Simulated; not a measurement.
# HfBr5: what a guessed cell relaxes into, part 2 of 3

Where does this trial cell of HfBr5 go when cell and atoms are let free?

DFT PBE, scalar-relativistic, plane waves, PAW. Earlier steps stand in the parts before.

## (3) Rough relaxation on the coarse mesh

Contents of input.yaml:

```yaml
crystal:
  lattice:
    - [0.0, 4.52259423, 4.52259423]
    - [4.52259423, 0.0, 4.52259423]
    - [4.52259423, 4.52259423, 0.0]
  atoms:
    - { symbol: Hf, position: [0.0, 0.0, 0.0] }
    - { symbol: Br, position: [0.375, 0.375, 0.875] }
    - { symbol: Br, position: [0.375, 0.875, 0.375] }
    - { symbol: Br, position: [0.875, 0.375, 0.375] }
    - { symbol: Br, position: [0.375, 0.375, 0.375] }
    - { symbol: Br, position: [0.75, 0.75, 0.75] }
basis:
  ecutwfc: 420
kpoints:
  mp_grid: { grid: [4, 4, 4] }
hamiltonian:
  xc: pbe
scf:
  occupations: { method: gaussian, width: 0.1 }
  lower_state_search: "off"
output:
  forces: true
  stress: true
  eigenvalues: true
relax:
  adjacent_minimum: "off"
  f_tol: 0.04
  max_steps: 70
  cell: { stress_tol: 0.4 }
```

Command:

```console
dft run input.yaml --threads 1 --pin off --max-ram 2560MiB --backend cpu --events-out ev --progress --plain --runs-dir out
```

The program printed:

```text
Warning: RAYON_NUM_THREADS=1 ignored (pool sized by the plan → 1); use --threads N
Engine: dft, x86_64-unknown-linux-gnu
Pseudopotentials: kind: paw
Pseudopotential: Hf, paw, valence charge 26, recommended cutoff 420 eV (normal), Hf.paw
Pseudopotential: Br, paw, valence charge 7, recommended cutoff 420 eV (normal), Br.paw
Functional definition: PBE
  parameter kappa = 0.804
  parameter beta = 0.06672455060314922
  exchange = pbe_x(kappa = kappa, mu = beta*pi^2/3)
  correlation = pbe_c(beta = beta)
Crystal: 6 atoms, lattice volume = 185.009 Å³
Basis set: ecut = 420 eV, 3695 PW (Γ), exchange–correlation on 90×90×90 points (8 copies of the dense FFT grid, shifted against one another)
Bands: 37, of which v1, the nominal top of the filled ones, is band 31 counted from 1 (30 counted from 0)
Symmetry: 24 space group operations
Space group: F-43m (ITA 216), of the structure as read, at distance tolerance 5.7e-5 Å
k-points: 8 of 64 (time reversal used)
Non-local potential: Hf, projectors of the file, l = 0: 3, l = 1: 2, l = 2: 2, l = 3: 3
Non-local potential: Br, projectors of the file, l = 0: 2, l = 1: 2, l = 2: 2
PAW form: soft (Blöchl's): semilocal exchange-correlation on the pseudo side does not see the compensation charge
PAW one-centre angular grid: Hf, 590 points (default); XC on 64 Gauss nodes
PAW one-centre angular grid: Br, 110 points (default); XC on 64 Gauss nodes
Initial density: superposition of atomic densities (neutral atoms: chi_scale 0, normalization atom), corrected by the library's trained network
Initial wavefunctions: pseudopotential atomic-orbital guess
Functional: x = pbe(κ = 0.804, μ = 0.2195149727645171), c = pbe(β = 0.06672455060314922)
SCF iter   1: F=—  HF=-29633.579564 eV  |F-HF|=—  |Δ(HF+E_count)|=         —  Δρ=6.85e-3  dr2=2.84e-1  ethr=1.77e-3  ⟨swp⟩=9.2  Hψ=1200  notcnv=0
preconditioner: auto → Kerker (q_TF=auto, 2.268 Å⁻¹)  [metal: Δε(μ)=0.086 eV  Ē_g=8.430 eV  σ=0.100 eV  W_gap=0.46  n_scr=26 (ndim 8)  ℏωp=19.9 eV  f_vac=0.000  D(μ)=8.77/eV (n_scr^D=64)]
SCF iter   2: F=—  HF=-29633.563769 eV  |F-HF|=—  |Δ(HF+E_count)|=   1.58e-2  Δρ=3.40e-3  dr2=6.75e-2  ethr=4.65e-4  ⟨swp⟩=1.0  Hψ=360  notcnv=0
SCF iter   3: F=—  HF=-29633.558727 eV  |F-HF|=—  |Δ(HF+E_count)|=   5.04e-3  Δρ=1.03e-3  dr2=3.20e-3  ethr=1.11e-4  ⟨swp⟩=1.1  Hψ=297  notcnv=0
SCF iter   4: F=—  HF=-29633.559285 eV  |F-HF|=—  |Δ(HF+E_count)|=   5.58e-4  Δρ=4.65e-4  dr2=5.24e-4  ethr=5.24e-6  ⟨swp⟩=2.1  Hψ=473  notcnv=0
SCF iter   5: F=—  HF=-29633.558710 eV  |F-HF|=—  |Δ(HF+E_count)|=   5.75e-4  Δρ=4.62e-4  dr2=1.54e-3  ethr=8.59e-7  ⟨swp⟩=2.1  Hψ=541  notcnv=0
SCF iter   6: F=—  HF=-29633.558668 eV  |F-HF|=—  |Δ(HF+E_count)|=   4.19e-5  Δρ=1.05e-4  dr2=4.36e-5  ethr=8.59e-7  ⟨swp⟩=1.0  Hψ=296  notcnv=0
SCF iter   7: F=—  HF=-29633.558752 eV  |F-HF|=—  |Δ(HF+E_count)|=   8.33e-5  Δρ=4.38e-5  dr2=1.17e-5  ethr=7.15e-8  ⟨swp⟩=1.1  Hψ=297  notcnv=0
SCF iter   8: F=—  HF=-29633.558752 eV  |F-HF|=—  |Δ(HF+E_count)|=   1.32e-7  Δρ=1.14e-5  dr2=7.86e-7  ethr=1.93e-8  ⟨swp⟩=1.0  Hψ=296  notcnv=0
SCF iter   9: F=-29633.558752 eV  HF=-29633.558752 eV  |F-HF|=1.02e-8  |Δ(HF+E_count)|=   3.08e-8  Δρ=1.28e-6  dr2=7.47e-9  ethr=1.64e-10  ⟨swp⟩=3.5  Hψ=1144  notcnv=0
SCF 1 converged in 9 iterations: F = -29633.558752 eV  dr2 = 7.47e-9
relax step   1: F+E_penalty+E_count = -29633.55875175 eV  Δ(F+E_penalty+E_count) = +0.000e0 eV  max|allowed force component| = 5.342e-2 eV/Å  Δτ_max = 0.0000 Å  P = -4.826 GPa  Ω = 185.009 Å³  (9 SCF iters, dr2 threshold 1.00e-7 eV, accepted)
Crystal: 6 atoms, lattice volume = 162.544 Å³
Basis set: ecut = 420 eV, 3143 PW (Γ), exchange–correlation on 90×90×90 points (8 copies of the dense FFT grid, shifted against one another)
Initial density: handed on by an earlier stage of this run
Initial wavefunctions: those handed on with the density
SCF iter   1: F=—  HF=-29634.627539 eV  |F-HF|=—  |Δ(HF+E_count)|=         —  Δρ=4.41e-2  dr2=1.26e1  ethr=3.10e-3  ⟨swp⟩=9.0  Hψ=1234  notcnv=0
preconditioner: auto → Kerker (q_TF=auto, 2.317 Å⁻¹)  [metal: Δε(μ)=0.019 eV  Ē_g=8.762 eV  σ=0.100 eV  W_gap=0.11  n_scr=26 (ndim 8)  ℏωp=21.2 eV  f_vac=0.000  D(μ)=16.26/eV (n_scr^D=180)]
SCF iter   2: F=—  HF=-29634.168285 eV  |F-HF|=—  |Δ(HF+E_count)|=   4.59e-1  Δρ=1.98e-2  dr2=2.53e0  ethr=3.10e-3  ⟨swp⟩=2.0  Hψ=384  notcnv=0
SCF iter   3: F=—  HF=-29634.056237 eV  |F-HF|=—  |Δ(HF+E_count)|=   1.12e-1  Δρ=5.83e-3  dr2=1.75e-1  ethr=3.10e-3  ⟨swp⟩=1.0  Hψ=296  notcnv=0
SCF iter   4: F=—  HF=-29634.050319 eV  |F-HF|=—  |Δ(HF+E_count)|=   5.92e-3  Δρ=2.29e-3  dr2=1.06e-2  ethr=2.87e-4  ⟨swp⟩=1.9  Hψ=534  notcnv=0
SCF iter   5: F=—  HF=-29634.052723 eV  |F-HF|=—  |Δ(HF+E_count)|=   2.40e-3  Δρ=6.67e-4  dr2=1.03e-3  ethr=1.74e-5  ⟨swp⟩=2.8  Hψ=559  notcnv=0
SCF iter   6: F=—  HF=-29634.053060 eV  |F-HF|=—  |Δ(HF+E_count)|=   3.37e-4  Δρ=2.51e-4  dr2=1.43e-4  ethr=1.69e-6  ⟨swp⟩=2.8  Hψ=530  notcnv=0
SCF iter   7: F=—  HF=-29634.053160 eV  |F-HF|=—  |Δ(HF+E_count)|=   1.01e-4  Δρ=1.03e-4  dr2=3.25e-5  ethr=2.35e-7  ⟨swp⟩=1.2  Hψ=328  notcnv=0
SCF iter   8: F=-29634.053159 eV  HF=-29634.053159 eV  |F-HF|=1.29e-8  |Δ(HF+E_count)|=   1.30e-6  Δρ=1.09e-5  dr2=2.16e-7  ethr=9.84e-10  ⟨swp⟩=5.8  Hψ=1558  notcnv=0
SCF 2 converged in 8 iterations: F = -29634.053159 eV  dr2 = 2.16e-7
relax step   2: F+E_penalty+E_count = -29634.05315911 eV  Δ(F+E_penalty+E_count) = -4.944e-1 eV  max|allowed force component| = 4.397e-2 eV/Å  Δτ_max = 0.0121 Å  P = -1.719 GPa  Ω = 162.544 Å³  energy of the carried Pulay correction = +1.736e-3 eV  (8 SCF iters, dr2 threshold 6.00e-7 eV, accepted)
Crystal: 6 atoms, lattice volume = 151.590 Å³
Basis set: ecut = 420 eV, 2975 PW (Γ), exchange–correlation on 90×90×90 points (8 copies of the dense FFT grid, shifted against one another)
SCF iter   1: F=—  HF=-29634.250610 eV  |F-HF|=—  |Δ(HF+E_count)|=         —  Δρ=2.31e-2  dr2=3.19e0  ethr=3.10e-3  ⟨swp⟩=11.1  Hψ=1140  notcnv=0
preconditioner: auto → Kerker (q_TF=auto, 2.344 Å⁻¹)  [metal: Δε(μ)=0.046 eV  Ē_g=9.002 eV  σ=0.100 eV  W_gap=0.25  n_scr=26 (ndim 8)  ℏωp=22.0 eV  f_vac=0.000  D(μ)=11.36/eV (n_scr^D=136)]
SCF iter   2: F=—  HF=-29634.110414 eV  |F-HF|=—  |Δ(HF+E_count)|=   1.40e-1  Δρ=1.07e-2  dr2=6.98e-1  ethr=3.10e-3  ⟨swp⟩=1.0  Hψ=360  notcnv=0
preconditioner: auto → Resta (q_TF=auto, 2.344 Å⁻¹)  ε∞=6.9  [insulator: Δε(μ)=0.105 eV  Ē_g=9.044 eV  σ=0.100 eV  W_gap=0.54  n_scr=26 (ndim 8)  ℏωp=22.0 eV  f_vac=0.000  D(μ)=7.66/eV (n_scr^D=64)  ε∞_Penn≈6.9]
SCF iter   3: F=—  HF=-29634.072638 eV  |F-HF|=—  |Δ(HF+E_count)|=   3.78e-2  Δρ=3.29e-3  dr2=5.52e-2  ethr=1.14e-3  ⟨swp⟩=1.1  Hψ=297  notcnv=0
SCF iter   4: F=—  HF=-29634.064832 eV  |F-HF|=—  |Δ(HF+E_count)|=   7.81e-3  Δρ=1.65e-3  dr2=7.93e-3  ethr=9.06e-5  ⟨swp⟩=2.0  Hψ=381  notcnv=0
SCF iter   5: F=—  HF=-29634.065923 eV  |F-HF|=—  |Δ(HF+E_count)|=   1.09e-3  Δρ=5.21e-4  dr2=1.13e-3  ethr=1.30e-5  ⟨swp⟩=2.8  Hψ=531  notcnv=0
SCF iter   6: F=—  HF=-29634.065964 eV  |F-HF|=—  |Δ(HF+E_count)|=   4.08e-5  Δρ=1.22e-4  dr2=3.56e-5  ethr=1.86e-6  ⟨swp⟩=1.2  Hψ=298  notcnv=0
SCF iter   7: F=—  HF=-29634.066052 eV  |F-HF|=—  |Δ(HF+E_count)|=   8.79e-5  Δρ=8.75e-5  dr2=2.90e-5  ethr=5.84e-8  ⟨swp⟩=2.1  Hψ=409  notcnv=0
SCF iter   8: F=-29634.066050 eV  HF=-29634.066050 eV  |F-HF|=4.39e-7  |Δ(HF+E_count)|=   1.57e-6  Δρ=1.17e-5  dr2=3.57e-7  ethr=9.84e-10  ⟨swp⟩=5.8  Hψ=1442  notcnv=0
SCF 3 converged in 8 iterations: F = -29634.066050 eV  dr2 = 3.57e-7
relax step   3: F+E_penalty+E_count = -29634.06604956 eV  Δ(F+E_penalty+E_count) = -1.289e-2 eV  max|allowed force component| = 2.249e-1 eV/Å  Δτ_max = 0.0311 Å  P = +1.112 GPa  Ω = 151.590 Å³  energy of the carried Pulay correction = +2.666e-3 eV  (8 SCF iters, dr2 threshold 6.00e-7 eV, accepted)
Crystal: 6 atoms, lattice volume = 155.381 Å³
Basis set: ecut = 420 eV, 3071 PW (Γ), exchange–correlation on 90×90×90 points (8 copies of the dense FFT grid, shifted against one another)
iter 1 solved again at ethr=4.97e-4 eV; its pass at ethr=3.10e-3 eV (dr2=3.03e-1 eV) is discarded
SCF iter   1: F=—  HF=-29634.120819 eV  |F-HF|=—  |Δ(HF+E_count)|=         —  Δρ=6.93e-3  dr2=3.04e-1  ethr=4.97e-4  ⟨swp⟩=1.0  Hψ=1330  notcnv=0
preconditioner: auto → Resta (q_TF=auto, 2.335 Å⁻¹)  ε∞=6.7  [insulator: Δε(μ)=0.109 eV  Ē_g=9.057 eV  σ=0.100 eV  W_gap=0.55  n_scr=26 (ndim 8)  ℏωp=21.7 eV  f_vac=0.000  D(μ)=6.39/eV (n_scr^D=58)  ε∞_Penn≈6.7]
SCF iter   2: F=—  HF=-29634.099189 eV  |F-HF|=—  |Δ(HF+E_count)|=   2.16e-2  Δρ=2.91e-3  dr2=5.27e-2  ethr=4.97e-4  ⟨swp⟩=1.0  Hψ=296  notcnv=0
preconditioner: auto → Kerker (q_TF=auto, 2.335 Å⁻¹)  [metal: Δε(μ)=0.060 eV  Ē_g=9.036 eV  σ=0.100 eV  W_gap=0.33  n_scr=26 (ndim 8)  ℏωp=21.7 eV  f_vac=0.000  D(μ)=6.67/eV (n_scr^D=58)]
SCF iter   3: F=—  HF=-29634.095475 eV  |F-HF|=—  |Δ(HF+E_count)|=   3.71e-3  Δρ=5.19e-4  dr2=5.52e-4  ethr=8.64e-5  ⟨swp⟩=1.0  Hψ=296  notcnv=0
SCF iter   4: F=—  HF=-29634.095288 eV  |F-HF|=—  |Δ(HF+E_count)|=   1.88e-4  Δρ=4.51e-4  dr2=4.66e-4  ethr=9.06e-7  ⟨swp⟩=2.0  Hψ=538  notcnv=0
SCF iter   5: F=—  HF=-29634.095423 eV  |F-HF|=—  |Δ(HF+E_count)|=   1.35e-4  Δρ=2.94e-4  dr2=4.54e-4  ethr=7.63e-7  ⟨swp⟩=3.0  Hψ=542  notcnv=0
SCF iter   6: F=—  HF=-29634.095393 eV  |F-HF|=—  |Δ(HF+E_count)|=   3.03e-5  Δρ=5.90e-5  dr2=1.33e-5  ethr=7.45e-7  ⟨swp⟩=1.0  Hψ=296  notcnv=0
SCF iter   7: F=—  HF=-29634.095392 eV  |F-HF|=—  |Δ(HF+E_count)|=   5.70e-7  Δρ=1.84e-5  dr2=9.34e-7  ethr=2.17e-8  ⟨swp⟩=2.2  Hψ=499  notcnv=0
SCF iter   8: F=-29634.095392 eV  HF=-29634.095392 eV  |F-HF|=2.57e-7  |Δ(HF+E_count)|=   4.27e-9  Δρ=8.29e-6  dr2=3.31e-7  ethr=9.84e-10  ⟨swp⟩=4.9  Hψ=1108  notcnv=0
SCF 4 converged in 8 iterations: F = -29634.095392 eV  dr2 = 3.31e-7
relax step   4: F+E_penalty+E_count = -29634.09539190 eV  Δ(F+E_penalty+E_count) = -2.934e-2 eV  max|allowed force component| = 4.979e-3 eV/Å  Δτ_max = 0.0237 Å  P = -0.020 GPa  Ω = 155.381 Å³  energy of the carried Pulay correction = +2.337e-3 eV  (8 SCF iters, dr2 threshold 6.00e-7 eV, accepted)
Initial wavefunctions: pseudopotential atomic-orbital guess (no wavefunctions were taken with the density)
iter 1 solved again at ethr=6.14e-8 eV; its pass at ethr=3.10e-3 eV (dr2=3.75e-5 eV) is discarded
SCF iter   1: F=—  HF=-29634.092530 eV  |F-HF|=—  |Δ(HF+E_count)|=         —  Δρ=9.86e-5  dr2=2.16e-6  ethr=6.14e-8  ⟨swp⟩=5.0  Hψ=2363  notcnv=0
preconditioner: auto → Kerker (q_TF=auto, 2.335 Å⁻¹)  [metal: Δε(μ)=0.098 eV  Ē_g=8.997 eV  σ=0.100 eV  W_gap=0.45  n_scr=26 (ndim 8)  ℏωp=21.7 eV  f_vac=0.000  D(μ)=6.92/eV (n_scr^D=58)]
SCF iter   2: F=—  HF=-29634.092620 eV  |F-HF|=—  |Δ(HF+E_count)|=   8.98e-5  Δρ=6.02e-5  dr2=1.84e-6  ethr=3.54e-9  ⟨swp⟩=3.0  Hψ=591  notcnv=0
SCF iter   3: F=—  HF=-29634.092621 eV  |F-HF|=—  |Δ(HF+E_count)|=   1.40e-6  Δρ=3.40e-5  dr2=4.37e-7  ethr=3.02e-9  ⟨swp⟩=2.0  Hψ=406  notcnv=0
SCF iter   4: F=—  HF=-29634.092622 eV  |F-HF|=—  |Δ(HF+E_count)|=   7.76e-7  Δρ=9.87e-6  dr2=7.61e-8  ethr=7.16e-10  ⟨swp⟩=2.0  Hψ=523  notcnv=0
SCF iter   5: F=—  HF=-29634.092622 eV  |F-HF|=—  |Δ(HF+E_count)|=   6.38e-8  Δρ=2.75e-6  dr2=1.12e-8  ethr=1.25e-10  ⟨swp⟩=2.8  Hψ=566  notcnv=0
SCF iter   6: F=-29634.092622 eV  HF=-29634.092622 eV  |F-HF|=2.91e-10  |Δ(HF+E_count)|=   3.27e-9  Δρ=4.30e-7  dr2=3.90e-10  ethr=6.30e-12  ⟨swp⟩=4.6  Hψ=1021  notcnv=0
SCF 5 converged in 6 iterations: F = -29634.092622 eV  dr2 = 3.90e-10
relax step   5: F+E_penalty+E_count = -29634.09262177 eV  Δ(F+E_penalty+E_count) = +2.770e-3 eV  max|allowed force component| = 4.994e-3 eV/Å  Δτ_max = 0.0000 Å  P = -0.019 GPa  Ω = 155.381 Å³  stress off target by 1.87e-2 GPa  SCF on the basis re-selected at this cell (its energy is not comparable with the rows above)  (6 SCF iters)
basis re-selected at this cell: Δ(F+E_penalty+E_count) = +2.770e-3 eV, ΔP = +0.001 GPa vs the last step (what re-selecting the basis moved, of the pressure what is left beyond the Pulay correction that the steps carried, after the strain that the cell walked since its last selection, with what the two solves' SCF thresholds leave and, on support functions, any second-order correction that the steps lacked; it is no measure of the basis error at this ecutwfc). This SCF's stress stands 1.87e-2 GPa from its target on what of the cell is left free (relax.cell.stress_tol is 4.00e-1 GPa) and its largest allowed force component is 4.99e-3 eV/Å (relax.f_tol is 4.00e-2 eV/Å): within both
SCF converged after 6 iterations
Free energy (F): -29634.092622 eV
Harris-Foulkes:  -29634.092622 eV  (|F-HF|=2.91e-10)
Internal energy: -29634.058049 eV  (E = F + TS)
E sigma→0 (E₀):  -29634.075336 eV
Entropy (-TS):   -0.034572 eV (-5.762 meV/atom)
Fermi energy:    7.717199 eV
--- Per-component energies (eV) ---
  E_band       = -311.844041
  E_kinetic    = 1075.319757
  E_local      = -8200.544463  (includes V_loc(G=0)·N_el)
  E_nonlocal   = -894.459631
  E_hartree    = 3550.998998
  E_xc         = -1611.530384
  E_vxc        = -770.448646  (∫ρ·V_xc dr)
  E_paw        = -18156.631376  (= ΣΔE_a)
  E_vpaw       = 1376.289986  (= ΣTr[D̂ρ^β])
  E_aug_tail   = -0.000002  (compensation charges beyond the density's cutoff)
  E_ewald      = -5397.210950
  E_smearing   = -0.034572  (= −TS)
  E_closure    = -0.000000  (closes the sum)
  Σ components = -29634.092622   (vs F -29634.092622, Δ=0.00e0)
--- Forces (eV/Å), atoms counted from 1 ---
  atom   1  Hf    -0.00000000     0.00000000     0.00000000
  atom   2  Br     0.00499420     0.00499420    -0.00499420
  atom   3  Br     0.00499420    -0.00499420     0.00499420
  atom   4  Br    -0.00499420     0.00499420     0.00499420
  atom   5  Br    -0.00499420    -0.00499420    -0.00499420
  atom   6  Br    -0.00000000     0.00000000     0.00000000
  max |Σ_I F_I| component: 1.10e-16 eV/Å
--- Stress (GPa, compression-positive) ---
       -0.018740      -0.000000       0.000000
       -0.000000      -0.018740      -0.000000
        0.000000      -0.000000      -0.018740
  P = ⅓ Tr σ = -0.0187 GPa (-0.187 kbar)
--- Band table (eV; the first three rows and the last of 8) ---
  k-point 0: bands = ["-57.6727", "-26.1294", "-26.1294", "-26.1294", "-8.7900", "-7.6746", "-7.6663", "-7.6663", "-7.6663", "-7.6615", "-7.6615", "-7.6615", "-6.6728", "-6.6728", "-6.6728", "-6.6198", "1.0113", "2.4120", "2.4120", "2.4120", "3.4639", "3.4639", "5.2303", "5.2303", "5.2303", "6.6671", "7.1234", "7.1234", "7.1234", "8.0876", "8.0876", "8.0876", "8.2943", "8.2943", "8.2943", "8.5038", "8.5038"]
  k-point 1: bands = ["-57.6727", "-26.1295", "-26.1294", "-26.1294", "-8.6020", "-7.6744", "-7.6666", "-7.6666", "-7.6663", "-7.6618", "-7.6610", "-7.6610", "-7.0191", "-6.6849", "-6.6849", "-6.6162", "1.4719", "2.6124", "2.6124", "2.6889", "3.5486", "3.5486", "4.8696", "5.4083", "5.4083", "6.3755", "6.3755", "6.5231", "7.1367", "7.8393", "7.8393", "7.8632", "8.3370", "8.3375", "8.3375", "8.6217", "8.6217"]
  k-point 2: bands = ["-57.6727", "-26.1296", "-26.1294", "-26.1294", "-8.3023", "-7.6746", "-7.6668", "-7.6668", "-7.6663", "-7.6631", "-7.6605", "-7.6605", "-7.4549", "-6.6969", "-6.6969", "-6.6207", "1.7469", "2.7393", "2.7393", "3.5263", "4.0847", "4.0847", "4.8427", "4.8427", "4.9062", "5.2785", "6.1569", "6.1569", "7.1502", "7.6138", "7.6138", "7.7089", "8.2420", "8.3327", "8.3327", "8.6438", "8.6438"]
  k-point 7: bands = ["-57.6727", "-26.1295", "-26.1295", "-26.1295", "-7.8860", "-7.8087", "-7.6741", "-7.6670", "-7.6669", "-7.6664", "-7.6607", "-7.6601", "-7.6593", "-6.9405", "-6.7287", "-6.5281", "2.3612", "2.7506", "2.9072", "3.6669", "4.2016", "4.2644", "4.2998", "4.3874", "5.3151", "6.0240", "6.0636", "6.1914", "6.3679", "7.0170", "7.1444", "7.9452", "8.0640", "8.2303", "8.2840", "8.3477", "8.6850"]
--- Relaxed structure (4 steps of the walk, 4 accepted, 1 SCFs on fresh bases) ---
  F+E_penalty+E_count = -29634.09262177 eV   max|allowed force component| = 4.994e-3 eV/Å   (the final SCF, on the basis selected at the relaxed cell)
  cell:  # Å, volume = 155.3809 Å³
    - [3.255227535879685e-35, 4.266998650105632, 4.266998650105632]
    - [4.266998650105632, 8.060720535654316e-34, 4.266998650105632]
    - [4.266998650105632, 4.266998650105632, -1.996382553914797e-33]
  atoms:
    - { symbol: Hf, position: [-3.995502423858122e-19, 1.5982009695432822e-20, 1.7580210664975758e-19] }
    - { symbol: Br, position: [0.37469895637886513, 0.37469895637886513, 0.8759031308634047] }
    - { symbol: Br, position: [0.37469895637886513, 0.8759031308634047, 0.3746989563788651] }
    - { symbol: Br, position: [0.8759031308634047, 0.37469895637886513, 0.3746989563788651] }
    - { symbol: Br, position: [0.37469895637886513, 0.37469895637886513, 0.37469895637886513] }
    - { symbol: Br, position: [0.7500000000000001, 0.7500000000000001, 0.7500000000000001] }
```

Wall time 46 s (1 thread of Intel Xeon at 2.50GHz (Skylake/Cascade Lake), shared host); peak memory 0.43 GiB.

The steps of the relaxation:

| step | E - E(step 1) (eV/cell) | largest force component (eV/Å) | pressure (GPa) | volume (Å³) |
| --- | --- | --- | --- | --- |
| 1 | 0.0000 | 0.0534 | -4.83 | 185.01 |
| 2 | -0.4944 | 0.0440 | -1.72 | 162.54 |
| 3 | -0.5073 | 0.2249 | 1.11 | 151.59 |
| 4 | -0.5366 | 0.0050 | -0.02 | 155.38 |
| 5 | -0.5339 | 0.0050 | -0.02 | 155.38 |

Step 1 is the start. Step 5 repeats the geometry before it on a plane-wave basis chosen anew for that cell, so its energy need not be comparable with the rows above.

Lengths and angles in the start's conventional setting:

|  | before | after | change |
| --- | --- | --- | --- |
| a (Å) | 9.045 | 8.534 | -5.7 % |
| b (Å) | 9.045 | 8.534 | -5.7 % |
| c (Å) | 9.045 | 8.534 | -5.7 % |
| volume (Å³/atom) | 30.83 | 25.90 | -16.0 % |
| shortest distance (Å) | 3.198 | 3.010 | -5.9 % |
| space group (0.01 Å) | F-43m | F-43m | same |

Forces and stress were held to the start's 24 operations: a distortion of lower symmetry was not tested.

[end of part 2 of 3]
